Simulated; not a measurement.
# MgTe: the cost of one run

Method: DFT PBE, scalar-relativistic, plane waves, PAW.

## 1. Starting point

It takes space group Cmmm (No. 65, orthorhombic). The conventional cell has a = 4.542 Å, b = 4.835 Å, c = 4.894 Å, α = 90.00°, β = 90.00°, γ = 90.00°. Mg (site symmetry mmm) is surrounded by 2 Te at 2.45 Å. Te (site symmetry mmm) is surrounded by 2 Mg at 2.45 Å.

Structure file:

```cif
data_structure
_symmetry_space_group_name_H-M 'Cmmm'
_symmetry_Int_Tables_number 65
_cell_length_a 4.5423
_cell_length_b 4.8347
_cell_length_c 4.8939
_cell_angle_alpha 90.000
_cell_angle_beta 90.000
_cell_angle_gamma 90.000
_cell_volume 107.47
loop_
_atom_site_label
_atom_site_type_symbol
_atom_site_symmetry_multiplicity
_atom_site_Wyckoff_symbol
_atom_site_fract_x
_atom_site_fract_y
_atom_site_fract_z
_atom_site_occupancy
Mg1 Mg 2 d 0.00000 0.00000 0.50000 1
Te1 Te 2 a 0.00000 0.00000 0.00000 1
```

The cell is invented: random cell by space group and Wyckoff sites (Cmmm, No. 65). The dimensions are guesses.

## 2. Probe: one point on a coarse mesh

The input, input.yaml:

```yaml
crystal:
  lattice:
    - [2.27114867, -2.41735436, 0.0]
    - [2.27114867, 2.41735436, 0.0]
    - [0.0, 0.0, 4.89387062]
  atoms:
    - { symbol: Mg, position: [0.0, 0.0, 0.5] }
    - { symbol: Te, position: [0.0, 0.0, 0.0] }
basis:
  ecutwfc: 420
kpoints:
  mp_grid: { grid: [6, 6, 4] }
hamiltonian:
  xc: pbe
scf:
  occupations: { method: gaussian, width: 0.1 }
  lower_state_search: "off"
output:
  forces: true
  stress: true
  eigenvalues: true
```

Launch:

```console
dft run input.yaml --threads 1 --pin off --max-ram 2560MiB --backend cpu --events-out ev --progress --plain --runs-dir out
```

Q: Estimate wall time and peak memory on 1 thread of Arm Neoverse V2, shared host.

About 1.7 s, with a peak of 0.31 GiB.
